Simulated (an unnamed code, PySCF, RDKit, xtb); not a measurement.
# Isomers of C2H10AlClOSi, a sample narrowed down, part 3 of 4

Which of a sample of isomers of C2H10AlClOSi is the most stable in the gas at 298.15 K, and what are its properties? The sample is small against all isomers, and the most stable one of this formula need not be in it.

xtb, the unnamed code and PySCF; isolated molecules. Earlier steps stand in the parts before.

## 8. Zero-point energy and free-energy terms

As xtb prints them, at 298.15 K, with its own treatment of low modes:

| label | SMILES | spin | lowest mode (cm⁻¹) | zero-point (kcal/mol) | G − E (kcal/mol) |
| --- | --- | --- | --- | --- | --- |
| c031b | C[SiH2][OH+][Al@H-]([CH3])[Cl] | singlet | 22 | 68.2 | 43.8 |
| c031c | C[SiH2][OH+][Al@H-]([CH3])[Cl] | singlet | 18 | 68.2 | 43.8 |
| c257c | [CH3][Al-]([CH3])([Cl])[OH+][SiH3] | singlet | 112i | 67.5 | 43.8 |
| c257b | [CH3][Al-]([CH3])([Cl])[OH+][SiH3] | singlet | 23 | 67.6 | 42.5 |

c257c keeps an imaginary mode, so the thermal terms were not taken at a true minimum.

## 9. Last filter: a higher level

Single points at CCSD(T)/def2-SVP + MP2/def2-TZVPP - MP2/def2-SVP on the refined geometries decide the order.

c031b, CCSD(T)/def2-SVP:

Contents of input.yaml:

```yaml
crystal:
  periodic: [false, false, false]
  atoms:
    - symbol: C
      position_ang: [2.417054, -0.770386, -2.803091]
    - symbol: C
      position_ang: [1.784908, 1.999177, -0.073613]
    - symbol: Al
      position_ang: [1.334843, 0.244405, 0.661429]
    - symbol: Cl
      position_ang: [3.012691, -1.130754, 0.754182]
    - symbol: O
      position_ang: [0.357825, -0.707755, -0.764522]
    - symbol: Si
      position_ang: [1.020217, -1.707384, -2.029864]
    - symbol: H
      position_ang: [3.238251, -0.655284, -2.080682]
    - symbol: H
      position_ang: [2.085624, 0.223727, -3.137978]
    - symbol: H
      position_ang: [2.791339, -1.325995, -3.677428]
    - symbol: H
      position_ang: [1.397109, -3.020358, -1.447943]
    - symbol: H
      position_ang: [-0.139555, -1.890271, -2.951396]
    - symbol: H
      position_ang: [-0.539768, -0.925410, -0.479193]
    - symbol: H
      position_ang: [0.241139, 0.052783, 1.809904]
    - symbol: H
      position_ang: [2.333428, 2.603824, 0.668593]
    - symbol: H
      position_ang: [0.886975, 2.575545, -0.354404]
    - symbol: H
      position_ang: [2.430964, 1.928069, -0.964339]
basis:
  gaussian: {orbitals: def2-SVP}
correlation: {method: ccsd_t, frozen_orbitals: {Cl: 5, Al: 5, H: 0, Si: 5, O: 1, C: 1}}
```

On the command line:

```console
dft run input.yaml --threads 2 --pin off --max-ram 6090MiB --events-out events.jsonl --progress --plain --runs-dir runs
```

Standard output, shortened:

```text
Warning: RAYON_NUM_THREADS=2 ignored (pool sized by the plan → 2); use --threads N
Functional definition: HF
  name "HF"
[...]
1425 factors; integrals over basis functions are off by at most 1.3e-3 eV
[...]
mean field -31197.95132511 eV, -1146.5035644667 hartree, gradient 1.2e-6 eV, S^2 0.000000; 0 other end points of the search recorded, 0 dependent functions left out
18 core orbitals not correlated: weight in the atoms' cores, before any rotation towards them, 1.000 or more for the frozen orbitals, at most 0.000 for the correlated occupied ones
reference -31197.95132511 eV, -1146.5035644667 hartree; 19, 19 occupied and 109, 109 virtual orbitals, 1425 factors
second order -21.43372195 eV of doubles, -0.00000000 eV of singles
cycle   1  -22.87093560 eV  change    -1.4e0 eV  update   9.6e-2
[...]
cycle   8  -23.54747197 eV  change   -4.8e-6 eV  update   2.3e-5
perturbative correction -0.54861639 eV, -0.0201612806 hartree
Total energy: -31222.04741347 eV, -1147.3890793813 hartree
```

It took 14 s on 2 threads of Intel Xeon 6975P-C (Granite Rapids), shared host; peak memory 1.2 GiB.

## 10. c031b at MP2/def2-TZVPP

Contents of input.yaml:

```yaml
basis:
  gaussian:
    orbitals: def2-TZVPP
crystal:
  periodic: [false, false, false]
  atoms:
    - {symbol: C, position_ang: [2.417054, -0.770386, -2.803091]}
    - {symbol: C, position_ang: [1.784908, 1.999177, -0.073613]}
    - {symbol: Al, position_ang: [1.334843, 0.244405, 0.661429]}
    - {symbol: Cl, position_ang: [3.012691, -1.130754, 0.754182]}
    - {symbol: O, position_ang: [0.357825, -0.707755, -0.764522]}
    - {symbol: Si, position_ang: [1.020217, -1.707384, -2.029864]}
    - {symbol: H, position_ang: [3.238251, -0.655284, -2.080682]}
    - {symbol: H, position_ang: [2.085624, 0.223727, -3.137978]}
    - {symbol: H, position_ang: [2.791339, -1.325995, -3.677428]}
    - {symbol: H, position_ang: [1.397109, -3.020358, -1.447943]}
    - {symbol: H, position_ang: [-0.139555, -1.890271, -2.951396]}
    - {symbol: H, position_ang: [-0.539768, -0.925410, -0.479193]}
    - {symbol: H, position_ang: [0.241139, 0.052783, 1.809904]}
    - {symbol: H, position_ang: [2.333428, 2.603824, 0.668593]}
    - {symbol: H, position_ang: [0.886975, 2.575545, -0.354404]}
    - {symbol: H, position_ang: [2.430964, 1.928069, -0.964339]}
correlation:
  method: mp2
  frozen_orbitals: {Cl: 5, Al: 5, H: 0, Si: 5, O: 1, C: 1}
```

On the command line:

```console
dft run input.yaml --threads 2 --pin off --max-ram 6090MiB --events-out events.jsonl --progress --plain --runs-dir runs
```

Standard output, shortened:

```text
Warning: RAYON_NUM_THREADS=2 ignored (pool sized by the plan → 2); use --threads N
Functional definition: HF
  name "HF"
[...]
2064 factors; integrals over basis functions are off by at most 1.3e-3 eV
[...]
mean field -31212.29586171 eV, -1147.0307164638 hartree, gradient 2.1e-6 eV, S^2 0.000000; 0 other end points of the search recorded, 0 dependent functions left out
18 core orbitals not correlated: weight in the atoms' cores, before any rotation towards them, 1.000 or more for the frozen orbitals, at most 0.000 for the correlated occupied ones
reference -31212.29586171 eV, -1147.0307164638 hartree; 19, 19 occupied and 322, 322 virtual orbitals, 2064 factors
second order -27.47906183 eV of doubles, -0.00000000 eV of singles
Total energy: -31239.77492354 eV, -1148.0405533602 hartree
```

Wall time 11 s (2 threads of Intel Xeon 6975P-C (Granite Rapids), shared host); peak memory 1.3 GiB.

## 11. c257b at CCSD(T)/def2-SVP

Contents of input.yaml:

```yaml
crystal:
  periodic: [false, false, false]
  atoms:
    - {symbol: C, position_ang: [0.581183, 1.355008, 1.981408]}
    - {symbol: C, position_ang: [-1.153688, -1.592287, 2.332143]}
    - {symbol: Al, position_ang: [-0.363252, -0.188640, 1.226266]}
    - {symbol: Cl, position_ang: [-1.411258, 0.205155, -0.651517]}
    - {symbol: O, position_ang: [1.077359, -1.090018, 0.170109]}
    - {symbol: Si, position_ang: [2.772948, -1.149990, 0.413962]}
    - {symbol: H, position_ang: [-0.122402, 2.019414, 2.511784]}
    - {symbol: H, position_ang: [1.347743, 1.066095, 2.722140]}
    - {symbol: H, position_ang: [1.073469, 1.970273, 1.209710]}
    - {symbol: H, position_ang: [-0.448518, -1.968657, 3.093162]}
    - {symbol: H, position_ang: [-2.036721, -1.216989, 2.876805]}
    - {symbol: H, position_ang: [-1.488788, -2.453124, 1.730886]}
    - {symbol: H, position_ang: [0.718506, -1.013149, -0.732899]}
    - {symbol: H, position_ang: [2.926822, -1.355515, 1.873969]}
    - {symbol: H, position_ang: [3.387090, 0.124662, -0.042603]}
    - {symbol: H, position_ang: [3.296662, -2.298480, -0.372347]}
basis:
  gaussian: {orbitals: def2-SVP}
correlation: {method: ccsd_t, frozen_orbitals: {Cl: 5, Al: 5, H: 0, Si: 5, O: 1, C: 1}}
```

On the command line:

```console
dft run input.yaml --threads 2 --pin off --max-ram 6090MiB --events-out events.jsonl --progress --plain --runs-dir runs
```

Standard output, shortened:

```text
Warning: RAYON_NUM_THREADS=2 ignored (pool sized by the plan → 2); use --threads N
Functional definition: HF
  name "HF"
[...]
1423 factors; integrals over basis functions are off by at most 1.3e-3 eV
[...]
mean field -31197.77667438 eV, -1146.4971461708 hartree, gradient 2.0e-6 eV, S^2 0.000000; 0 other end points of the search recorded, 0 dependent functions left out
18 core orbitals not correlated: weight in the atoms' cores, before any rotation towards them, 1.000 or more for the frozen orbitals, at most 0.000 for the correlated occupied ones
reference -31197.77667438 eV, -1146.4971461708 hartree; 19, 19 occupied and 109, 109 virtual orbitals, 1423 factors
second order -21.42986671 eV of doubles, -0.00000000 eV of singles
cycle   1  -22.86614940 eV  change    -1.4e0 eV  update   9.7e-2
[...]
cycle   8  -23.54703141 eV  change   -5.4e-6 eV  update   2.9e-5
perturbative correction -0.54775725 eV, -0.0201297076 hartree
Total energy: -31221.87146304 eV, -1147.3826133220 hartree
```

Run time: 15 s. Hardware: 2 threads of Intel Xeon 6975P-C (Granite Rapids), shared host; peak memory 1.1 GiB.

## 12. The ranking

Energies in kcal/mol from c031b; G adds the thermal terms to the CCSD(T)/def2-SVP + MP2/def2-TZVPP - MP2/def2-SVP energy. The columns left of the relaxed level are at the tight-binding geometries.

| label | SMILES | spin | GFN2-xTB | HF/STO-3G | r2SCAN-D4/def2-SVP | PBE0-D4/def2-SVP | HF/def2-SVP | MP2/def2-SVP | CCSD(T)/def2-SVP + MP2/def2-TZVPP - MP2/def2-SVP | G | share at equilibrium | T1 |
| --- | --- | --- | --- | --- | --- | --- | --- | --- | --- | --- | --- | --- |
| c031b | C[SiH2][OH+][Al@H-]([CH3])[Cl] | singlet | 0.0 | 0.0 | 0.0 | 0.0 | 0.0 | 0.0 | 0.0 | 0.0 | 58.9 % | 0.009 |
| c031c | C[SiH2][OH+][Al@H-]([CH3])[Cl] | singlet | -0.8 | -3.8 | -5.0 | 0.3 | -0.1 | 0.2 | 0.3 | 0.3 | 37.2 % | 0.009 |
| c257b | [CH3][Al-]([CH3])([Cl])[OH+][SiH3] | singlet | 10.2 | -2.1 | -0.6 | 4.2 | 4.0 | 4.1 | 3.0 | 1.7 | 3.6 % | 0.009 |
| c257c | [CH3][Al-]([CH3])([Cl])[OH+][SiH3] | singlet | 10.3 | 0.1 | 0.8 | 3.8 | 4.1 | 3.8 | 3.2 | 3.1 | 0.3 % | 0.009 |

Lowest found: c031b, `C[SiH2][OH+][Al@H-]([CH3])[Cl]`, a singlet. Bond lengths: C2–Al3 1.955 Å, Al3–Cl4 2.171 Å, Al3–O5 1.973 Å, C1–Si6 1.851 Å, O5–Si6 1.743 Å, C1–H7 1.100 Å, C1–H8 1.100 Å, C1–H9 1.101 Å, Si6–H10 1.485 Å, Si6–H11 1.493 Å, O5–H12 0.967 Å, Al3–H13 1.597 Å, C2–H14 1.103 Å, C2–H15 1.103 Å, C2–H16 1.103 Å. Some angles: C2–Al3–Cl4 114.0°, C2–Al3–O5 106.0°, Cl4–Al3–O5 96.2°, Al3–O5–Si6 127.8°, C1–Si6–O5 107.4°, C2–Al3–H13 122.4°, Cl4–Al3–H13 115.0°, O5–Al3–H13 97.0°, Al3–C2–H14 110.7°, Al3–C2–H15 112.2°.

```xyz
16

C     2.4171   -0.7704   -2.8031
C     1.7849    1.9992   -0.0736
Al    1.3348    0.2444    0.6614
Cl    3.0127   -1.1308    0.7542
O     0.3578   -0.7078   -0.7645
Si    1.0202   -1.7074   -2.0299
H     3.2383   -0.6553   -2.0807
H     2.0856    0.2237   -3.1380
H     2.7913   -1.3260   -3.6774
H     1.3971   -3.0204   -1.4479
H    -0.1396   -1.8903   -2.9514
H    -0.5398   -0.9254   -0.4792
H     0.2411    0.0528    1.8099
H     2.3334    2.6038    0.6686
H     0.8870    2.5755   -0.3544
H     2.4310    1.9281   -0.9643
```

## 13. Density, orbitals and dipole (PBE0/def2-SVPD)

Contents of input.yaml:

```yaml
crystal:
  periodic: [false, false, false]
  atoms:
    - symbol: C
      position_ang: [2.417054, -0.770386, -2.803091]
    - symbol: C
      position_ang: [1.784908, 1.999177, -0.073613]
    - symbol: Al
      position_ang: [1.334843, 0.244405, 0.661429]
    - symbol: Cl
      position_ang: [3.012691, -1.130754, 0.754182]
    - symbol: O
      position_ang: [0.357825, -0.707755, -0.764522]
    - symbol: Si
      position_ang: [1.020217, -1.707384, -2.029864]
    - symbol: H
      position_ang: [3.238251, -0.655284, -2.080682]
    - symbol: H
      position_ang: [2.085624, 0.223727, -3.137978]
    - symbol: H
      position_ang: [2.791339, -1.325995, -3.677428]
    - symbol: H
      position_ang: [1.397109, -3.020358, -1.447943]
    - symbol: H
      position_ang: [-0.139555, -1.890271, -2.951396]
    - symbol: H
      position_ang: [-0.539768, -0.925410, -0.479193]
    - symbol: H
      position_ang: [0.241139, 0.052783, 1.809904]
    - symbol: H
      position_ang: [2.333428, 2.603824, 0.668593]
    - symbol: H
      position_ang: [0.886975, 2.575545, -0.354404]
    - symbol: H
      position_ang: [2.430964, 1.928069, -0.964339]
basis:
  gaussian: {orbitals: def2-SVPD}
hamiltonian: {xc: {name: PBE0}}
output: {forces: true, orbitals: {seedname: orbitals}}
```

On the command line:

```console
dft run input.yaml --threads 2 --pin off --max-ram 6090MiB --events-out events.jsonl --progress --plain --runs-dir runs
```

Standard output, shortened:

```text
Warning: RAYON_NUM_THREADS=2 ignored (pool sized by the plan → 2); use --threads N
Functional definition: PBE0
  name "PBE0"
[...]
1939 factors; their error is unknown
[...]
mean field -31258.91859986 eV, -1148.7440704889 hartree, gradient 5.7e-5 eV, S^2 0.000000; 0 other end points of the search recorded, 0 dependent functions left out
[...]
reference -31258.91865036 eV, -1148.7440723446 hartree; 37, 37 occupied and 181, 181 virtual orbitals, 1939 factors
[...]
Atom 11 at    -0.539768    -0.925410    -0.479193 Å, force     0.119555     0.040430    -0.034594 eV/Å
Atom 12 at     0.241139     0.052783     1.809904 Å, force     0.026731     0.003256    -0.003452 eV/Å
Atom 13 at     2.333428     2.603824     0.668593 Å, force    -0.011609    -0.009786    -0.041127 eV/Å
Atom 14 at     0.886975     2.575545    -0.354404 Å, force     0.029285    -0.018990     0.002289 eV/Å
Atom 15 at     2.430964     1.928069    -0.964339 Å, force    -0.018221     0.019560     0.025132 eV/Å
Dipole moment:    -0.550611    -0.188111    -0.833640 e Å
```

Run time: 7.8 s. Hardware: 2 threads of Intel Xeon 6975P-C (Granite Rapids), shared host; peak memory 0.83 GiB.

## 14. Electronic excitations (TD-CAM-B3LYP/def2-SVPD)

An in-house driver calls PySCF's response routines at TD-CAM-B3LYP/def2-SVPD; it has no typed input.

Standard output:

```text
coarse grid: 14336 points
cycle   1  E = -1149.0152551551  dE =  9.207e-02  |g| = 6.566e-01  |ddm| = 5.044e+00
cycle   2  E = -1149.0163991121  dE = -1.144e-03  |g| = 7.042e-01  |ddm| = 1.495e+00
cycle   3  E = -1149.1116583902  dE = -9.526e-02  |g| = 9.255e-02  |ddm| = 6.768e-01
cycle   4  E = -1149.1133052090  dE = -1.647e-03  |g| = 2.981e-02  |ddm| = 1.603e-01
cycle   5  E = -1149.1135241147  dE = -2.189e-04  |g| = 5.056e-03  |ddm| = 4.343e-02
cycle   6  E = -1149.1135310573  dE = -6.943e-06  |g| = 1.640e-03  |ddm| = 1.153e-02
final grid: 122912 points
cycle   7  E = -1149.2633326707  dE = -2.583e-05  |g| = 4.191e-03  |ddm| = 5.605e-02
cycle   8  E = -1149.2633333584  dE = -6.878e-07  |g| = 3.894e-03  |ddm| = 1.273e-02
cycle   9  E = -1149.2633372353  dE = -3.877e-06  |g| = 2.076e-04  |ddm| = 5.396e-03
cycle  10  E = -1149.2633372436  dE = -8.366e-09  |g| = 1.356e-04  |ddm| = 5.251e-04
cycle  11  E = -1149.2633372473  dE = -3.714e-09  |g| = 3.722e-05  |ddm| = 2.137e-04
cycle  12  E = -1149.2633372476  dE = -2.879e-10  |g| = 7.678e-06  |ddm| = 5.710e-05
converged SCF energy = -1149.2633372476

Static polarisability (au): isotropic 95.506, principal 92.588 94.960 98.971

Singlet excitations
state   eV       nm        f      main configurations
  1   6.2871    197.2   0.00992   H->L 0.88
  2   7.1272    174.0   0.07831   H->L+1 0.52, H->L+2 0.18, H->L+3 0.17
  3   7.3861    167.9   0.02963   H-1->L 0.37, H->L+4 0.26, H->L+3 0.11
  4   7.4426    166.6   0.04784   H-1->L 0.49, H->L+4 0.22
  5   7.6311    162.5   0.00234   H-2->L 0.77
  6   7.7035    160.9   0.02326   H-3->L 0.54, H->L+1 0.10
  7   7.8096    158.8   0.00401   H-4->L 0.44, H-3->L 0.16, H->L+3 0.09
  8   7.9122    156.7   0.00467   H-4->L 0.29, H->L+3 0.25, H->L+1 0.12

Triplet excitations (Tamm-Dancoff, eV): 6.0913 6.7875 7.1213
```

The roots found:

| excited state | energy (eV) | strength |
| --- | --- | --- |
| 1 | 6.287 | 0.0099 |
| 2 | 7.127 | 0.0783 |
| 3 | 7.386 | 0.0296 |
| 4 | 7.443 | 0.0478 |
| 5 | 7.631 | 0.0023 |
| 6 | 7.704 | 0.0233 |
| 7 | 7.810 | 0.0040 |
| 8 | 7.912 | 0.0047 |

[end of part 3 of 4]
